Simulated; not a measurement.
# Fe2Ni: what a guessed cell relaxes into, part 4 of 4

Aim: relax a trial structure of Fe2Ni and see where it ends.

DFT PBE, scalar-relativistic, plane waves, PAW. The steps go on from the part before.

## 5. Final relaxation

The end of the coarse run is made exact in the group found at a tolerance of 0.06 Å and reduced to its primitive cell.

input.yaml

```yaml
crystal:
  lattice:
    - [2.5490969271, -3.3575853396, 0.0]
    - [2.5490969271, 3.3575853396, 0.0]
    - [0.0, 0.0, 2.4696939433]
  atoms:
    - { symbol: Fe, position: [0.0, 0.5, 0.5], spin: -3.1 }
    - { symbol: Fe, position: [0.5, 0.0, 0.5], spin: -3.1 }
    - { symbol: Ni, position: [0.5, 0.5, 0.0], spin: -0.75 }
basis:
  ecutwfc: 420
kpoints:
  mp_grid: { grid: [12, 12, 18] }
hamiltonian:
  xc: pbe
scf:
  occupations: { method: gaussian, width: 0.1 }
output:
  forces: true
  stress: true
  eigenvalues: true
  populations: true
  write_density: true
  write_potential: true
  elf: true
  volumetric_format: npy
magnetization:
  spin_polarized: true
relax:
  adjacent_minimum: "off"
  f_tol: 0.01
  max_steps: 80
  cell: { stress_tol: 0.05 }
```

Started as:

```
> dft run input.yaml --threads 4 --pin off --max-ram 8192MiB --backend cpu --events-out ev --progress --plain --runs-dir out
```

Standard output:

```text
Warning: RAYON_NUM_THREADS=4 ignored (pool sized by the plan → 4); use --threads N
Engine: dft, aarch64-unknown-linux-gnu
Pseudopotentials: kind: paw
Pseudopotential: Fe, paw, valence charge 16, recommended cutoff 420 eV (normal), Fe.paw
Pseudopotential: Ni, paw, valence charge 18, recommended cutoff 420 eV (normal), Ni.paw
Functional definition: PBE
  parameter kappa = 0.804
  parameter beta = 0.06672455060314922
  exchange = pbe_x(kappa = kappa, mu = beta*pi^2/3)
  correlation = pbe_c(beta = beta)
Crystal: 3 atoms, lattice volume = 42.275 Å³
Basis set: ecut = 420 eV, 807 PW (Γ), exchange–correlation on 60×60×36 points (8 copies of the dense FFT grid, shifted against one another)
Bands: 35, of which v1, the nominal top of the filled ones, is band 25 counted from 1 (24 counted from 0)
Symmetry: 8 space group operations
Space group: Cmmm (ITA 65), of the structure as read, at distance tolerance 3.5e-5 Å
Magnetic group: BNS 65.481 (UNI 579), of the structure as read, at distance tolerance 3.5e-5 Å
k-points: 430 of 2592
Non-local potential: Fe, projectors of the file, l = 0: 3, l = 1: 2, l = 2: 3, l = 3: 1
Non-local potential: Ni, projectors of the file, l = 0: 3, l = 1: 2, l = 2: 3, l = 3: 1
PAW form: soft (Blöchl's): semilocal exchange-correlation on the pseudo side does not see the compensation charge
PAW one-centre angular grid: Fe, 590 points (default); XC on 64 Gauss nodes
PAW one-centre angular grid: Ni, 590 points (default); XC on 64 Gauss nodes
Initial density: superposition of atomic densities (chi_scale 0.1, normalization cell)
Starting moments: Σ|m| = 6.95 μB on 3 of 3 sites
Initial wavefunctions: pseudopotential atomic-orbital guess
Functional: x = pbe(κ = 0.804, μ = 0.2195149727645171), c = pbe(β = 0.06672455060314922)
SCF iter   1: F=—  HF=-14798.047820 eV  |F-HF|=—  |Δ(HF+E_count)|=         —  Δρ=6.32e-2 (↑6.32e-2 ↓2.22e-2)  dr2=1.88e0  dr2_m=3.05e-1  M=-6.683 μB ∫|m|=6.838 μB  β_m=0.30  ethr=3.10e-3  ⟨swp⟩=5.8  Hψ=101805  notcnv=0  defer=166
Mixer restart at iter 1: flushing history
preconditioner: auto → Kerker (q_TF=auto, 2.806 Å⁻¹)  [metal: Δε(μ)=0.003 eV  Ē_g=8.208 eV  σ=0.100 eV  W_gap=0.01  n_scr=10 (ndim 8)  ℏωp=29.1 eV  f_vac=0.008  D(μ)=2.91/eV (n_scr^D=30)]
spin=Collinear: Kerker preconditioning applied to the charge; magnetization (m = ρ↑ − ρ↓) channel mixes plain (no charge-response kernel on spin).
SCF iter   2: F=—  HF=-14797.833016 eV  |F-HF|=—  |Δ(HF+E_count)|=   2.15e-1  Δρ=3.52e-2 (↑3.52e-2 ↓2.23e-2)  dr2=9.95e-1  dr2_m=1.89e-1  M=-6.676 μB ∫|m|=6.875 μB  β_m=0.41  ethr=3.10e-3  ⟨swp⟩=2.0  Hψ=43024  notcnv=0  defer=2404
SCF iter   3: F=—  HF=-14798.601209 eV  |F-HF|=—  |Δ(HF+E_count)|=   7.68e-1  Δρ=2.05e-2 (↑2.05e-2 ↓1.75e-2)  dr2=6.04e-1  dr2_m=7.63e-2  M=-6.610 μB ∫|m|=6.859 μB  β_m=0.70  ethr=1.99e-3  ⟨swp⟩=2.0  Hψ=36039  notcnv=0  defer=2408
SCF iter   4: F=—  HF=-14799.411935 eV  |F-HF|=—  |Δ(HF+E_count)|=   8.11e-1  Δρ=2.62e-2 (↑2.62e-2 ↓2.07e-2)  dr2=9.21e-1  dr2_m=5.16e-3  M=-6.460 μB ∫|m|=6.791 μB  β_m=0.62  ethr=1.21e-3  ⟨swp⟩=2.6  Hψ=52183  notcnv=0  defer=2413
SCF iter   5: F=—  HF=-14799.339082 eV  |F-HF|=—  |Δ(HF+E_count)|=   7.29e-2  Δρ=8.75e-3 (↑8.75e-3 ↓6.09e-3)  dr2=1.62e-1  dr2_m=1.68e-3  M=-6.389 μB ∫|m|=6.748 μB  β_m=0.72  ethr=1.21e-3  ⟨swp⟩=2.2  Hψ=43249  notcnv=0  defer=2413
SCF iter   6: F=—  HF=-14799.308368 eV  |F-HF|=—  |Δ(HF+E_count)|=         —  Δρ=1.05e-2 (↑1.05e-2 ↓5.68e-3)  dr2=5.97e-2  dr2_m=7.10e-3  M=-6.325 μB ∫|m|=6.695 μB  β_m=0.72  ethr=3.23e-4  ⟨swp⟩=2.1  Hψ=48303  notcnv=0  defer=2450
Mixer restart at iter 6: flushing history
SCF iter   7: F=—  HF=-14799.322378 eV  |F-HF|=—  |Δ(HF+E_count)|=   1.40e-2  Δρ=7.47e-3 (↑7.47e-3 ↓6.50e-3)  dr2=5.13e-2  dr2_m=1.78e-4  M=-6.331 μB ∫|m|=6.699 μB  β_m=0.58  ethr=1.19e-4  ⟨swp⟩=2.0  Hψ=56146  notcnv=0  defer=2450
SCF iter   8: F=—  HF=-14799.309038 eV  |F-HF|=—  |Δ(HF+E_count)|=   1.33e-2  Δρ=5.44e-3 (↑5.44e-3 ↓2.42e-3)  dr2=1.92e-2  dr2_m=1.37e-3  M=-6.329 μB ∫|m|=6.700 μB  β_m=0.61  ethr=1.03e-4  ⟨swp⟩=2.0  Hψ=59233  notcnv=0  defer=2455
SCF iter   9: F=—  HF=-14799.308301 eV  |F-HF|=—  |Δ(HF+E_count)|=   7.37e-4  Δρ=1.50e-3 (↑1.30e-3 ↓1.50e-3)  dr2=2.54e-3  dr2_m=5.84e-5  M=-6.332 μB ∫|m|=6.702 μB  β_m=0.55  ethr=3.83e-5  ⟨swp⟩=1.6  Hψ=35995  notcnv=0  defer=2453
SCF iter  10: F=—  HF=-14799.308032 eV  |F-HF|=—  |Δ(HF+E_count)|=   2.69e-4  Δρ=1.23e-3 (↑1.23e-3 ↓6.57e-4)  dr2=1.42e-3  dr2_m=6.26e-5  M=-6.332 μB ∫|m|=6.703 μB  β_m=0.77  ethr=5.08e-6  ⟨swp⟩=2.0  Hψ=40676  notcnv=0  defer=2453
SCF iter  11: F=—  HF=-14799.308064 eV  |F-HF|=—  |Δ(HF+E_count)|=   3.20e-5  Δρ=4.42e-4 (↑4.42e-4 ↓3.58e-4)  dr2=3.33e-4  dr2_m=2.26e-6  M=-6.332 μB ∫|m|=6.703 μB  β_m=0.77  ethr=2.84e-6  ⟨swp⟩=1.1  Hψ=30187  notcnv=0  defer=2453
SCF iter  12: F=—  HF=-14799.308038 eV  |F-HF|=—  |Δ(HF+E_count)|=   2.57e-5  Δρ=2.20e-4 (↑2.20e-4 ↓7.00e-5)  dr2=2.68e-5  dr2_m=3.11e-6  M=-6.331 μB ∫|m|=6.703 μB  β_m=0.88  ethr=6.67e-7  ⟨swp⟩=2.3  Hψ=40217  notcnv=0  defer=2453
SCF iter  13: F=—  HF=-14799.308046 eV  |F-HF|=—  |Δ(HF+E_count)|=   7.33e-6  Δρ=1.15e-4 (↑1.15e-4 ↓6.17e-5)  dr2=1.04e-5  dr2_m=4.65e-7  M=-6.331 μB ∫|m|=6.703 μB  β_m=0.94  ethr=5.35e-8  ⟨swp⟩=1.2  Hψ=30568  notcnv=0  defer=2453
SCF iter  14: F=—  HF=-14799.308046 eV  |F-HF|=—  |Δ(HF+E_count)|=   1.56e-7  Δρ=2.54e-5 (↑2.54e-5 ↓6.97e-6)  dr2=3.92e-7  dr2_m=3.59e-8  M=-6.331 μB ∫|m|=6.703 μB  β_m=0.90  ethr=2.07e-8  ⟨swp⟩=1.9  Hψ=35407  notcnv=0  defer=2453
SCF iter  15: F=—  HF=-14799.308046 eV  |F-HF|=—  |Δ(HF+E_count)|=   1.20e-9  Δρ=2.33e-6 (↑2.33e-6 ↓1.67e-6)  dr2=3.93e-9  dr2_m=1.78e-10  M=-6.331 μB ∫|m|=6.703 μB  β_m=0.95  ethr=7.84e-10  ⟨swp⟩=2.0  Hψ=36833  notcnv=0  defer=2453
SCF iter  16: F=-14799.308046 eV  HF=-14799.308046 eV  |F-HF|=2.30e-9  |Δ(HF+E_count)|=   4.47e-9  Δρ=2.21e-6 (↑2.21e-6 ↓7.86e-7)  dr2=3.43e-9  dr2_m=2.64e-10  M=-6.331 μB ∫|m|=6.703 μB  ethr=7.85e-12  ⟨swp⟩=11.0  Hψ=185274  notcnv=0
SCF 1 converged in 16 iterations: F = -14799.308046 eV  dr2 = 3.43e-9
relax step   1: F+E_penalty+E_count = -14799.30804563 eV  Δ(F+E_penalty+E_count) = +0.000e0 eV  max|allowed force component| = 1.557e-28 eV/Å  Δτ_max = 0.0000 Å  P = +0.301 GPa  Ω = 42.275 Å³  (16 SCF iters, dr2 threshold 1.00e-7 eV, accepted)
[... 15 lines left out ...]
relax step   2: F+E_penalty+E_count = -14799.31032422 eV  Δ(F+E_penalty+E_count) = -2.279e-3 eV  max|allowed force component| = 1.262e-29 eV/Å  Δτ_max = 0.0000 Å  P = +0.156 GPa  Ω = 42.286 Å³  energy of the carried Pulay correction = -7.214e-6 eV  (8 SCF iters, dr2 threshold 3.00e-7 eV, accepted)
[... 14 lines left out ...]
relax step   3: F+E_penalty+E_count = -14799.31251130 eV  Δ(F+E_penalty+E_count) = -2.187e-3 eV  max|allowed force component| = 8.415e-30 eV/Å  Δτ_max = 0.0000 Å  P = -0.013 GPa  Ω = 42.293 Å³  energy of the carried Pulay correction = -1.654e-5 eV  (9 SCF iters, dr2 threshold 3.00e-7 eV, accepted)
[... 15 lines left out ...]
relax step   4: F+E_penalty+E_count = -14799.31294988 eV  Δ(F+E_penalty+E_count) = -4.386e-4 eV  max|allowed force component| = 6.311e-29 eV/Å  Δτ_max = 0.0000 Å  P = -0.025 GPa  Ω = 42.287 Å³  energy of the carried Pulay correction = -1.808e-5 eV  (10 SCF iters, dr2 threshold 1.90e-7 eV, accepted)
[... 11 lines left out ...]
relax step   5: F+E_penalty+E_count = -14799.31296285 eV  Δ(F+E_penalty+E_count) = -1.297e-5 eV  max|allowed force component| = 8.480e-30 eV/Å  Δτ_max = 0.0000 Å  P = +0.030 GPa  Ω = 42.267 Å³  energy of the carried Pulay correction = -9.696e-6 eV  (7 SCF iters, dr2 threshold 1.30e-8 eV, accepted)
[... 13 lines left out ...]
relax step   6: F+E_penalty+E_count = -14799.31298054 eV  Δ(F+E_penalty+E_count) = -1.769e-5 eV  max|allowed force component| = 1.262e-29 eV/Å  Δτ_max = 0.0000 Å  P = +0.041 GPa  Ω = 42.267 Å³  stress off target by 4.67e-2 GPa  SCF on the basis re-selected at this cell (its energy is not comparable with the rows above)  (9 SCF iters)
basis re-selected at this cell: Δ(F+E_penalty+E_count) = -1.769e-5 eV, ΔP = +0.011 GPa vs the last step (what re-selecting the basis moved, of the pressure what is left beyond the Pulay correction that the steps carried, after the strain that the cell walked since its last selection, with what the two solves' SCF thresholds leave and, on support functions, any second-order correction that the steps lacked; it is no measure of the basis error at this ecutwfc). This SCF's stress stands 4.67e-2 GPa from its target on what of the cell is left free (relax.cell.stress_tol is 5.00e-2 GPa) and its largest allowed force component is 1.26e-29 eV/Å (relax.f_tol is 1.00e-2 eV/Å): within both
SCF converged after 9 iterations
Magnetization: -6.3950 μB (21.8025 up, 28.1975 down)
Absolute magnetization: 6.7631 μB (∫|ρ↑−ρ↓|, with the PAW one-centre terms)
Spin contamination: 0.1384 ħ² per cell (⟨S²⟩ above its minimum at these occupations)
Per-site moments (μB) at R_I (Å): [(-2.8294361494233833, 1.0034543609925815), (-2.8294361494233815, 1.0034543609925815), (-0.7377168789476722, 1.0034543609925815)]
Free energy (F): -14799.312981 eV
Harris-Foulkes:  -14799.312981 eV  (|F-HF|=5.46e-12)
Internal energy: -14799.297245 eV  (E = F + TS)
E sigma→0 (E₀):  -14799.305113 eV
Entropy (-TS):   -0.015736 eV (-5.245 meV/atom)
Fermi energy:    14.173435 eV
--- Per-component energies (eV) ---
  E_band       = -933.296233
  E_kinetic    = 976.113259
  E_local      = -9412.366896  (includes V_loc(G=0)·N_el)
  E_nonlocal   = 1078.555854
  E_hartree    = 3979.981187
  E_xc         = -317.248821
  E_vxc        = -408.397934  (∫ρ·V_xc dr)
  E_paw        = -4365.251459  (= ΣΔE_a)
  E_vpaw       = -1127.165510  (= ΣTr[D̂ρ^β])
  E_aug_tail   = 0.002443  (compensation charges beyond the density's cutoff)
  E_ewald      = -6739.082812
  E_smearing   = -0.015736  (= −TS)
  E_closure    = 0.000000  (closes the sum)
  Σ components = -14799.312981   (vs F -14799.312981, Δ=0.00e0)
--- Forces (eV/Å), atoms counted from 1 ---
  atom   1  Fe    -0.00000000    -0.00000000     0.00000000
  atom   2  Fe     0.00000000    -0.00000000     0.00000000
  atom   3  Ni    -0.00000000     0.00000000     0.00000000
  max |Σ_I F_I| component: 3.79e-29 eV/Å
--- Stress (GPa, compression-positive) ---
        0.037993       0.000000      -0.000000
        0.000000       0.039646       0.000000
       -0.000000       0.000000       0.046715
  P = ⅓ Tr σ = 0.0415 GPa (0.415 kbar)
--- Band table (eV; the first three rows and the last of 860) ---
  k-point 0 ↑: bands = ["-88.8807", "-71.2096", "-71.1873", "-49.3564", "-49.2505", "-49.1891", "-37.4217", "-37.3465", "-37.3273", "-37.1904", "-37.1770", "-37.1603", "6.2518", "10.3243", "10.6795", "11.1434", "12.3785", "12.4142", "12.8306", "13.5146", "13.6637", "14.5978", "14.6993", "15.5247", "15.5268", "15.6870", "15.8559", "15.8680", "15.8976", "16.2612", "20.4326", "21.4093", "21.9388", "26.4212", "29.4661"]
[... 3 lines left out ...]
--- Relaxed structure (5 steps of the walk, 5 accepted, 1 SCFs on fresh bases) ---
  F+E_penalty+E_count = -14799.31298054 eV   max|allowed force component| = 1.262e-29 eV/Å   (the final SCF, on the basis selected at the relaxed cell)
  cell:  # Å, volume = 42.2668 Å³
    - [2.5661888394012067, -3.288322471977423, 8.744385113561835e-33]
    - [2.5661888394012067, 3.288322471977423, 9.858140836690783e-33]
    - [9.011533688851695e-33, 4.096151676750771e-34, 2.5044170754402084]
  atoms:
    - { symbol: Fe, position: [-8.467685739793103e-34, 0.5, 0.5000000000000001] }
    - { symbol: Fe, position: [0.5, -9.090518766611117e-34, 0.5000000000000001] }
    - { symbol: Ni, position: [0.5, 0.5, 6.842277657836021e-49] }
--- Löwdin populations: 3 sites ---
  site symbol       q [e]    m [muB]
     0     Fe     15.7599    -2.9285
     1     Fe     15.7599    -2.9285
     2     Ni     17.8603    -0.7130
  spilling = 0.012400 (of n_electrons = 50.000000)
```

It took 3.4 min on 4 threads of Arm Neoverse V1, shared host; peak memory 1.1 GiB.

The steps of the relaxation:

```
step  energy from step 1 (eV/cell)  largest force component (eV/Å)  pressure (GPa)  volume (Å³)
   1                        0.0000                          0.0000            0.30        42.28
   2                       -0.0023                          0.0000            0.16        42.29
   3                       -0.0045                          0.0000           -0.01        42.29
   4                       -0.0049                          0.0000           -0.03        42.29
   5                       -0.0049                          0.0000            0.03        42.27
   6                       -0.0049                          0.0000            0.04        42.27
```

Step 1 is the start. Step 6 repeats the geometry before it on a plane-wave basis chosen anew for that cell, so its energy need not be comparable with the rows above.

Lengths and angles in the start's conventional setting:

|  | before | after | change |
| --- | --- | --- | --- |
| a (Å) | 5.098 | 5.132 | +0.7 % |
| b (Å) | 6.715 | 6.577 | -2.1 % |
| c (Å) | 2.470 | 2.504 | +1.4 % |
| volume (Å³/atom) | 14.09 | 14.09 | 0.0 % |
| shortest distance (Å) | 2.443 | 2.433 | -0.4 % |
| space group (0.01 Å) | Cmmm | Cmmm | same |

Forces and stress were held to the start's 8 operations: a distortion of lower symmetry was not tested.

Site by site:

```csv
atom,moment in the atom's sphere (μB),Löwdin electrons
Fe1,-2.83,15.76
Fe2,-2.83,15.76
Ni3,-0.74,17.86
```

The Löwdin counts miss 0.62 of the 50 electrons, which the atomic orbitals do not span, so they are no charges.

Axes a, b and c in the maps are those of this run's conventional cell (a, b, c = 5.132, 6.577, 2.504 Å).

Density in a lattice plane of the grid's cell (edges 5.13 and 6.58 Å, at 0.500 of the third edge), which holds Fe.

Ten even steps from '0' (0.05 e/Å³) to '9' (28.33 e/Å³):
```
000000000000000000
000000000000000000
000000000000000000
000255200000255200
000399300000399300
000255200000255200
000000000000000000
000000000000000000
000000000000000000
000000000000000000
000000000000000000
000000000000000000
000000000000000000
000255200000255200
000399300000399300
000255200000255200
000000000000000000
000000000000000000
000000000000000000
000000000000000000
```
Columns run along the first of these edges and rows up along the second, over one cell in 18 and 20 even steps from the bottom left corner. Atoms in the plane (fractional): Fe at (0.25, 0.25), Fe at (0.75, 0.75), Fe at (0.25, 0.75), Fe at (0.75, 0.25).

ELF in the same plane.

Ten even steps from '0' (0.11) to '9' (0.85):
```
000012233233221000
110000123332100001
210133102320133101
212588511211588521
213799731213799731
211588521212588511
320133101210133102
332100001110000123
233221000000012233
223332100000123332
233221000000012233
332100001110000123
320133101210133102
211588521212588511
213799731213799731
212588511211588521
210133102320133101
110000123332100001
000012233233221000
000123332223332100
```
Columns run along the first of these edges and rows up along the second, over one cell in 18 and 20 even steps from the bottom left corner. Atoms in the plane (fractional): Fe at (0.25, 0.25), Fe at (0.75, 0.75), Fe at (0.25, 0.75), Fe at (0.75, 0.25).

Both are smooth fields of the valence electrons: close to the nuclei they are not physical.

Spin density (up less down) in a lattice plane of the grid's cell (edges 5.13 and 6.58 Å, at 0.500 of the third edge), which holds Fe.

Ten even steps from '0' (-5.74 e/Å³) to '9' (0.03 e/Å³):
```
999999999999999999
999999999999999999
999988999999988999
999744799999744799
999600699999600699
999744799999744799
999988999999988999
999999999999999999
999999999999999999
999999999999999999
999999999999999999
999999999999999999
999988999999988999
999744799999744799
999600699999600699
999744799999744799
999988999999988999
999999999999999999
999999999999999999
999999999999999999
```
Columns run along the first of these edges and rows up along the second, over one cell in 18 and 20 even steps from the bottom left corner. Atoms in the plane (fractional): Fe at (0.25, 0.25), Fe at (0.75, 0.75), Fe at (0.25, 0.75), Fe at (0.75, 0.25).

## 6. What came out

What follows sums up all 4 parts. Changes of volume or cell count from the first structure of part 1.

| quantity | value |
| --- | --- |
| symmetry at the end (tolerance 0.05 Å) | space group Cmmm (No. 65) |
| conventional cell | a = 5.132 Å, b = 6.577 Å, c = 2.504 Å, α = 90.00°, β = 90.00°, γ = 90.00° |
| volume | 14.09 Å³/atom |
| energy over the elements | +0.46 eV/atom |
| gap on the mesh | none (metal) |
| total moment | -6.39 μB/cell |

The space group Cmmm (No. 65) is kept, and the volume per atom grows by 8.8 % from the first guess. With a positive formation energy it can't be a ground state. No finished test with a distortion of lower symmetry is shown, so the end may be a saddle point. Other magnetic orders were not searched.
